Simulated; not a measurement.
This script for a single point in a Gaussian basis of AlH₃Se, SMILES [AlH2][SeH] with the program's Python interface holds a mistake.

The script, `run_energy.py`:
```python
from pathlib import Path

import dft as az

GEOMETRY = """
Al   -0.51010   -0.50430    0.05010
Se    0.45800    1.71260    0.02360
H    -0.76950   -1.24720    1.40130
H    -0.97820   -1.10760   -1.33380
H     4.42353    2.59443   -0.42671
"""

system = az.Crystal.molecule()
for line in GEOMETRY.strip().splitlines():
    symbol, *xyz = line.split()
    system = system.atom(symbol, [float(v) for v in xyz])

calc = (
    system.calculation()
    .basis(gaussian="6-31G*")
    .functional("pbe0")
    .orbitals()
)
result = calc.run(threads=1, runs_dir="runs")
rep = result.report

print("reference energy %16.6f eV" % rep["reference_energy_ev"])
print("total energy     %16.6f eV" % rep["free_energy_ev"])
print("occupied (up, down):", rep["n_occupied"], " virtual:", rep["n_virtual"], " frozen:", rep["n_frozen"])

state = rep["mean_field"]["state"]
print(f"mean field: {state['energy']['hartree']:.7f} Ha, <S^2> = {abs(state['spin_squared']):.4f}, stability: {state.get('stability', {}).get('kind')}")

lines = Path(rep["orbitals_path"]).read_text().splitlines()
field_of = lambda key: [line.split("=")[1].strip() for line in lines if line.startswith(key)]
orbitals = [(27.211386 * float(e), s, float(n)) for e, s, n in zip(field_of("Ene="), field_of("Spin="), field_of("Occup="))]
homo = max(e for e, _, n in orbitals if n > 0.5)
lumo = min(e for e, _, n in orbitals if n < 0.5)
print(f"HOMO {homo:.3f} eV, LUMO {lumo:.3f} eV, gap {lumo - homo:.3f} eV")
```

```console
$ python run_energy.py
reference energy    -71970.896345 eV
total energy        -71970.896345 eV
occupied (up, down): [25, 25]  virtual: [35, 35]  frozen: 0
mean field: -2644.8816570 Ha, <S^2> = 0.0000, stability: minimum
HOMO -6.734 eV, LUMO -5.849 eV, gap 0.886 eV
```

The script ran to its end, but the result can't be trusted. Why?

The fault: one atom is pulled far from the rest. Mended:

```diff
--- before
+++ after
@@ -9,3 +9,3 @@
 H    -0.97820   -1.10760   -1.33380
-H     4.42353    2.59443   -0.42671
+H     1.84960    1.07280   -0.18270
 """
```

After the fix:

Running `python run_energy.py` prints:
```text
reference energy    -71976.312500 eV
total energy        -71976.312500 eV
occupied (up, down): [25, 25]  virtual: [35, 35]  frozen: 0
mean field: -2645.0806971 Ha, <S^2> = 0.0000, stability: minimum
HOMO -6.735 eV, LUMO -2.016 eV, gap 4.719 eV
```

Total energies depend on the basis set; only differences at equal settings carry meaning. The geometry is a force-field or estimated start, not a minimum of this method, and the basis set is short of its limit. Levels such as HOMO and LUMO are orbital energies: with these approximate functionals they aren't the ionisation energy and electron affinity, and their gap isn't the fundamental gap. The whole script took 2.3 s on 1 thread of Arm Neoverse V1, on a shared host, peak memory 0.17 GiB.

(Lines on the test bed's own set-up are left out of the output.)
